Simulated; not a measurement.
# Te3Ru: a trial structure relaxed, part 3 of 3

The task: take a trial cell of Te3Ru to zero force and stress.

DFT PBE, scalar-relativistic, plane waves, PAW. Earlier steps stand in the parts before.

## 6. Variant: occupations.width 0.001

Input file input.yaml:

```yaml
crystal:
  lattice:
    - [3.1665982944, 0.0, 0.0]
    - [0.0, 3.1665982944, 0.0]
    - [0.0, 0.0, 10.6635791316]
  atoms:
    - { symbol: Te, position: [0.5, 0.5, 0.8388388864] }
    - { symbol: Te, position: [0.0, 0.0, 0.5] }
    - { symbol: Te, position: [0.5, 0.5, 0.1611611136] }
    - { symbol: Ru, position: [0.0, 0.0, 0.0] }
basis:
  ecutwfc: 420
kpoints:
  mp_grid: { grid: [14, 14, 6] }
hamiltonian:
  xc: pbe
scf:
  occupations: { method: gaussian, width: 0.001 }
output:
  forces: true
  eigenvalues: true
  stress: true
```

On the command line:

```console
$ dft run input.yaml --threads 1 --pin off --max-ram 2560MiB --backend cpu --events-out ev --progress --plain --runs-dir out
```

Output, shortened:

```text
Warning: RAYON_NUM_THREADS=1 ignored (pool sized by the plan → 1); use --threads N
[...]
Pseudopotentials: kind: paw
Pseudopotential: Te, paw, valence charge 16, recommended cutoff 420 eV (normal), Te.paw
Pseudopotential: Ru, paw, valence charge 16, recommended cutoff 420 eV (normal), Ru.paw
Functional definition: PBE
[...]
Crystal: 4 atoms, lattice volume = 106.927 Å³
[...]
--- Forces (eV/Å), atoms counted from 1 ---
  atom   1  Te     0.00000000     0.00000000    -0.00149358
  atom   2  Te     0.00000000     0.00000000     0.00000000
  atom   3  Te     0.00000000     0.00000000     0.00149358
  atom   4  Ru    -0.00000000     0.00000000     0.00000000
[...]
--- Stress (GPa, compression-positive) ---
       -0.116518       0.000000       0.000000
        0.000000      -0.116518       0.000000
        0.000000       0.000000       0.086024
  P = ⅓ Tr σ = -0.0490 GPa (-0.490 kbar)
--- Band table (eV; the first three rows and the last of 144) ---
[...]
```

Run time: 45 s. Hardware: 1 thread of Arm Neoverse N1, shared host; peak memory 0.64 GiB.

```tsv
run	ending	energy change	pressure (GPa)	gap (eV)	force (eV/Å)	cycles	time
step 5	converged	0	0.0	0.00	0.00	-	4.9 min
variant	converged	-0.1 meV/atom (σ→0)	0.0	0.00	0.00	7	45 s
```

Changing the smearing hardly moves the energy: -0.1 meV/atom.

## 7. Results

The summary covers parts 1 to 3. Changes of volume or cell count from the first structure of part 1.

| quantity | value |
| --- | --- |
| symmetry at the end (tolerance 0.05 Å) | space group P4/mmm (No. 123) |
| conventional cell | a = 3.167 Å, b = 3.167 Å, c = 10.664 Å, α = 90.00°, β = 90.00°, γ = 90.00° |
| volume | 26.73 Å³/atom |
| energy over the elements | +0.11 eV/atom |
| gap on the mesh | none (metal) |

In words: The symmetry goes from space group Cmmm (No. 65) to space group P4/mmm (No. 123), and the volume per atom shrinks by 1.2 % from the first guess. The formation energy is positive, so the separate elements lie lower. No finished test with a distortion of lower symmetry is shown, so the end may be a saddle point. Spin-orbit coupling is left out for Te. Where a structure here is layered, its layers are held mostly by dispersion, which this level lacks, so their spacing and the stiffness across them are unreliable there. Other magnetic orders were not searched.
